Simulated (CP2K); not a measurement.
# A workflow on SiSe (SMILES [Si][Se])

Aim: energy and gradient (HF/DZVP-MOLOPT-PBE0-GTH), then energy and gradient (HF/DZVP-MOLOPT-PBE0-GTH), then energy and gradient (HF/DZVP-MOLOPT-PBE0-GTH), then energy and gradient (HF/DZVP-MOLOPT-PBE0-GTH) of SiSe. 

The calculation is run with CP2K 2026.2.

### Step 1. The system as given

SiSe: 2 atoms, total charge 0, spin state singlet. As SMILES, `[Si][Se]`. Geometry: a GFN2-xTB relaxation, a rough one for these elements and not checked as a minimum.

Bond lengths: Si1–Se2 2.125 Å.

### Step 2. Energy and gradient at HF/DZVP-MOLOPT-PBE0-GTH (core potential) (run 1)

qs.inp reads:

```
&GLOBAL
    PROJECT_NAME qs
    RUN_TYPE ENERGY_FORCE
    PRINT_LEVEL MEDIUM
&END GLOBAL

&FORCE_EVAL
    METHOD QS
    &DFT
        BASIS_SET_FILE_NAME BASIS_MOLOPT_UZH
        POTENTIAL_FILE_NAME POTENTIAL_UZH
        CHARGE 0
        MULTIPLICITY 1
        # Quickstep
        &QS
            METHOD GPW
            EPS_DEFAULT 1.0E-10
        &END QS
        &MGRID
            CUTOFF 400
            REL_CUTOFF 50
            NGRIDS 4
        &END MGRID
        # isolated system
        &POISSON
            PERIODIC NONE
            POISSON_SOLVER MULTIPOLE
        &END POISSON
        # SCF settings
        &SCF
            SCF_GUESS ATOMIC
            EPS_SCF 1.0E-06
            MAX_SCF 80
            ADDED_MOS 10
            &DIAGONALIZATION
                ALGORITHM STANDARD
            &END DIAGONALIZATION
            &MIXING
                METHOD DIRECT_P_MIXING
                ALPHA 0.4
            &END MIXING
        &END SCF
        &XC
            &XC_FUNCTIONAL NONE
            &END XC_FUNCTIONAL
            # exact exchange
            &HF
                FRACTION 1
                &SCREENING
                    EPS_SCHWARZ 1.0E-09
                    SCREEN_ON_INITIAL_P F
                &END SCREENING
                &INTERACTION_POTENTIAL
                    POTENTIAL_TYPE COULOMB
                &END INTERACTION_POTENTIAL
                &MEMORY
                    MAX_MEMORY 1050
                &END MEMORY
            &END HF
        &END XC
        # extra output
        &PRINT
            &MOMENTS
                PERIODIC F
                REFERENCE COM
                MAX_MOMENT 1
            &END MOMENTS
            &MO ON
                ENERGIES T
                OCCUPATION_NUMBERS T
                NDIGITS 6
                &EACH
                    QS_SCF 0
                &END EACH
                ADD_LAST NUMERIC
            &END MO
            &HIRSHFELD OFF
            &END HIRSHFELD
        &END PRINT
    &END DFT
    &SUBSYS
        # vacuum box
        &CELL
            ABC [angstrom] 7 7 9.1
            PERIODIC NONE
        &END CELL
        &COORD
            SCALED T
            Si   0.50000000   0.50000000   0.38326758
            Se   0.50000000   0.50000000   0.61673242
        &END COORD
        &KIND Si
            BASIS_SET DZVP-MOLOPT-PBE0-GTH-q4
            POTENTIAL GTH-PBE0-q4
        &END KIND
        &KIND Se
            BASIS_SET DZVP-MOLOPT-PBE0-GTH-q6
            POTENTIAL GTH-PBE0-q6
        &END KIND
    &END SUBSYS
    &PRINT
        &FORCES ON
        &END FORCES
    &END PRINT
&END FORCE_EVAL
```

Command:

```console
$ OMP_NUM_THREADS=1 cp2k.psmp qs.inp > qs.out
```

Log:

```text
CP2K| version string:                                       CP2K version 2026.2
[...]
 GLOBAL| Method name                                                        CP2K
[...]
 GLOBAL| Run type                                                   ENERGY_FORCE
[...]
 DFT| Spin restricted Kohn-Sham (RKS) calculation                            RKS
 DFT| Multiplicity                                                             1
[...]
 DFT| Charge                                                                   0
[...]
 QS| Method:                                                                 GPW
[...]
 QS| Density cutoff [a.u.]:                                                200.0
[...]
 QS| Relative density cutoff [a.u.]:                                        25.0
[...]
                             - Atoms:                                          2
[...]
                             - Spherical basis functions:                     26
[...]
 Number of electrons:                                                         10
[...]
     1 P_Mix/Diag. 0.40E+00    0.6     0.37165944       -12.7448976930 -1.27E+01
[...]
  *** SCF run converged in    15 steps ***
[...]
  Overlap energy of the core charge distribution:               0.00000001440034
  Self energy of the core charge distribution:                -30.28181367137265
  Core Hamiltonian energy:                                      6.44216340951553
  Hartree energy:                                              13.61104163966518
  Exchange-correlation energy:                                  0.00000000000000
  Hartree-Fock Exchange energy:                                -2.78152502898353
  Total energy:                                               -13.01013363677513
[...]
 ENERGY| Total FORCE_EVAL ( QS ) energy [hartree]            -13.010133636774999
[...]
```

It took 8.1 s on 1 thread of Intel Xeon 6975P-C (Granite Rapids), shared host; peak memory 0.48 GiB.

### Step 3. Energy and gradient at HF/DZVP-MOLOPT-PBE0-GTH (core potential, ri exchange RHO) (run 2)

molecule.inp reads:

```
&GLOBAL
   PROJECT_NAME molecule
   RUN_TYPE ENERGY_FORCE
   PRINT_LEVEL MEDIUM
&END GLOBAL
&FORCE_EVAL
   METHOD Quickstep
   &DFT
      BASIS_SET_FILE_NAME BASIS_MOLOPT_UZH
      POTENTIAL_FILE_NAME POTENTIAL_UZH
      AUTO_BASIS RI_HFX MEDIUM
      &QS
         METHOD GPW
         EPS_DEFAULT 1.0E-10
      &END QS
      &MGRID
         CUTOFF 400
         REL_CUTOFF 50
         NGRIDS 4
      &END MGRID
      &POISSON
         PERIODIC NONE
         POISSON_SOLVER MULTIPOLE
      &END POISSON
      &SCF
         SCF_GUESS ATOMIC
         EPS_SCF 1.0E-06
         MAX_SCF 80
         ADDED_MOS 10
         &DIAGONALIZATION
            ALGORITHM STANDARD
         &END DIAGONALIZATION
         &MIXING
            METHOD DIRECT_P_MIXING
            ALPHA 0.4
         &END MIXING
      &END SCF
      &XC
         &XC_FUNCTIONAL NONE
         &END XC_FUNCTIONAL
         &HF
            FRACTION 1
            &SCREENING
               EPS_SCHWARZ 1.0E-09
            &END SCREENING
            &MEMORY
               MAX_MEMORY 1050
            &END MEMORY
            &RI
               RI_FLAVOR RHO
            &END RI
         &END HF
      &END XC
      &PRINT
         &MOMENTS
            PERIODIC F
            REFERENCE COM
            MAX_MOMENT 1
         &END MOMENTS
         &MO ON
            ENERGIES T
            OCCUPATION_NUMBERS T
            NDIGITS 6
            &EACH
               QS_SCF 0
            &END EACH
            ADD_LAST NUMERIC
         &END MO
         &HIRSHFELD OFF
         &END HIRSHFELD
      &END PRINT
   &END DFT
   &SUBSYS
      &CELL
         ABC 7 7 9.1
         PERIODIC NONE
      &END CELL
      &COORD
         SCALED T
         Si   0.50000000   0.50000000   0.38326758
         Se   0.50000000   0.50000000   0.61673242
      &END COORD
      &KIND Si
         BASIS_SET DZVP-MOLOPT-PBE0-GTH-q4
         POTENTIAL GTH-PBE0-q4
      &END KIND
      &KIND Se
         BASIS_SET DZVP-MOLOPT-PBE0-GTH-q6
         POTENTIAL GTH-PBE0-q6
      &END KIND
   &END SUBSYS
   &PRINT
      &FORCES ON
      &END FORCES
   &END PRINT
&END FORCE_EVAL
```

Command:

```console
$ OMP_NUM_THREADS=1 cp2k.psmp -i molecule.inp > molecule.out 2>&1
```

Log:

```text
CP2K| version string:                                       CP2K version 2026.2
[...]
 GLOBAL| Method name                                                        CP2K
[...]
 GLOBAL| Run type                                                   ENERGY_FORCE
[...]
 DFT| Spin restricted Kohn-Sham (RKS) calculation                            RKS
 DFT| Multiplicity                                                             1
[...]
 DFT| Charge                                                                   0
[...]
 QS| Method:                                                                 GPW
[...]
 QS| Density cutoff [a.u.]:                                                200.0
[...]
 QS| Relative density cutoff [a.u.]:                                        25.0
[...]
                             - Atoms:                                          2
[...]
                             - Spherical basis functions:                     26
[...]
 Number of electrons:                                                         10
[...]
     1 P_Mix/Diag. 0.40E+00    0.1     0.37191532       -12.7443606010 -1.27E+01
[...]
  *** SCF run converged in    15 steps ***
[...]
  Overlap energy of the core charge distribution:               0.00000001440034
  Self energy of the core charge distribution:                -30.28181367137265
  Core Hamiltonian energy:                                      6.43881299030701
  Hartree energy:                                              13.61267041635408
  Exchange-correlation energy:                                  0.00000000000000
  Hartree-Fock Exchange energy:                                -2.77698727392534
  Total energy:                                               -13.00731752423656
[...]
 ENERGY| Total FORCE_EVAL ( QS ) energy [hartree]            -13.007317524236464
[...]
```

It took 3.9 s on 1 thread of Intel Xeon 6975P-C (Granite Rapids), shared host; peak memory 0.53 GiB.

Run 3 isn't shown in full; the table further down has it.

### Step 4. Energy and gradient at HF/DZVP-MOLOPT-PBE0-GTH (core potential, admm exchange PBEX, admm type ADMMS) (run 4)

gas.inp reads:

```
&global
    project_name gas
    run_type ENERGY_FORCE
    print_level MEDIUM
&end global

&force_eval
    method Quickstep
    &dft
        basis_set_file_name BASIS_MOLOPT_UZH
        basis_set_file_name BASIS_ADMM_UZH
        potential_file_name POTENTIAL_UZH
        &qs
            method GPW
            eps_default 1.0E-10
        &end qs
        &mgrid
            cutoff 400
            rel_cutoff 50
            ngrids 4
        &end mgrid
        &poisson
            periodic NONE
            poisson_solver MULTIPOLE
        &end poisson
        &scf
            scf_guess ATOMIC
            eps_scf 1.0E-06
            max_scf 80
            added_mos 10
            &diagonalization
                algorithm STANDARD
            &end diagonalization
            &mixing
                method DIRECT_P_MIXING
                alpha 0.4
            &end mixing
        &end scf
        &xc
            &xc_functional NONE
            &end xc_functional
            &hf
                fraction 1
                &screening
                    eps_schwarz 1.0E-09
                &end screening
                &memory
                    max_memory 1050
                &end memory
            &end hf
        &end xc
        &auxiliary_density_matrix_method
            admm_type ADMMS
            exch_correction_func PBEX
        &end auxiliary_density_matrix_method
        &print
            &moments
                periodic F
                reference COM
                max_moment 1
            &end moments
            &mo ON
                energies T
                occupation_numbers T
                ndigits 6
                &each
                    qs_scf 0
                &end each
                add_last NUMERIC
            &end mo
            &hirshfeld OFF
            &end hirshfeld
        &end print
    &end dft
    &subsys
        &cell
            abc 7 7 9.1
            periodic NONE
        &end cell
        &coord
            SCALED T
            Si   0.50000000   0.50000000   0.38326758
            Se   0.50000000   0.50000000   0.61673242
        &end coord
        &kind Si
            basis_set ORB DZVP-MOLOPT-PBE0-GTH-q4
            basis_set AUX_FIT admm-tzp-q4
            potential GTH-PBE0-q4
        &end kind
        &kind Se
            basis_set ORB DZVP-MOLOPT-PBE0-GTH-q6
            basis_set AUX_FIT admm-tzp-q6
            potential GTH-PBE0-q6
        &end kind
    &end subsys
    &print
        &forces ON
        &end forces
    &end print
&end force_eval
```

Command:

```console
$ OMP_NUM_THREADS=1 cp2k.psmp -i gas.inp > gas.out 2>&1
```

Log:

```text
CP2K| version string:                                       CP2K version 2026.2
[...]
 GLOBAL| Method name                                                        CP2K
[...]
 GLOBAL| Run type                                                   ENERGY_FORCE
[...]
 DFT| Spin restricted Kohn-Sham (RKS) calculation                            RKS
 DFT| Multiplicity                                                             1
[...]
 DFT| Charge                                                                   0
[...]
 QS| Method:                                                                 GPW
[...]
 QS| Density cutoff [a.u.]:                                                200.0
[...]
 QS| Relative density cutoff [a.u.]:                                        25.0
[...]
                             - Atoms:                                          2
[...]
                             - Spherical basis functions:                     26
[...]
 Number of electrons:                                                         10
[...]
     1 P_Mix/Diag. 0.40E+00    1.1     0.47699733       -12.5442898120 -1.25E+01
[...]
  *** SCF run converged in    20 steps ***
[...]
  Overlap energy of the core charge distribution:               0.00000001440034
  Self energy of the core charge distribution:                -30.28181367137265
  Core Hamiltonian energy:                                      6.43291583082033
  Hartree energy:                                              13.61741302721548
  Exchange-correlation energy:                                  0.00265257070505
  Hartree-Fock Exchange energy:                                -2.77699196083158
  Total energy:                                               -13.00582418906303
[...]
 ENERGY| Total FORCE_EVAL ( QS ) energy [hartree]            -13.005824189063611
[...]
```

It took 22 s on 1 thread of Intel Xeon 6975P-C (Granite Rapids), shared host; peak memory 0.59 GiB.

### Step 5. The series

```csv
run,level,ri exchange,admm basis,energy (Eh),dipole moment (D),HOMO energy (eV),LUMO energy (eV),wall time
1,HF/DZVP-MOLOPT-PBE0-GTH (core potential),–,–,-13.010134,2.50,-9.33,0.81,8.1 s
2,"HF/DZVP-MOLOPT-PBE0-GTH (core potential, ri exchange RHO)",RHO,–,-13.007318,2.55,-9.33,0.79,3.9 s
3,"HF/DZVP-MOLOPT-PBE0-GTH (core potential, admm exchange PBEX, admm type ADMM2)",–,admm-dzp,-12.998326,2.63,-9.32,0.76,22 s
4,"HF/DZVP-MOLOPT-PBE0-GTH (core potential, admm exchange PBEX, admm type ADMMS)",–,admm-tzp,-13.005824,2.75,-9.34,0.76,22 s
```

### Step 6. What came out

| quantity | value |
| --- | --- |
| run 4, HF/DZVP-MOLOPT-PBE0-GTH: total energy | -13.00582 Eh |
| run 4, HF/DZVP-MOLOPT-PBE0-GTH: dipole moment | 2.75 D |
| run 4, HF/DZVP-MOLOPT-PBE0-GTH: HOMO energy | -9.34 eV |
| run 4, HF/DZVP-MOLOPT-PBE0-GTH: LUMO energy | 0.76 eV |
| run 4, HF/DZVP-MOLOPT-PBE0-GTH: HOMO–LUMO gap | 10.10 eV |
| run 4, HF/DZVP-MOLOPT-PBE0-GTH: largest force on an atom | 2.538 eV/Å |

What this shows: Over the runs the total energy spans 0.321 eV. All runs together took 56 s, the longest 22 s.
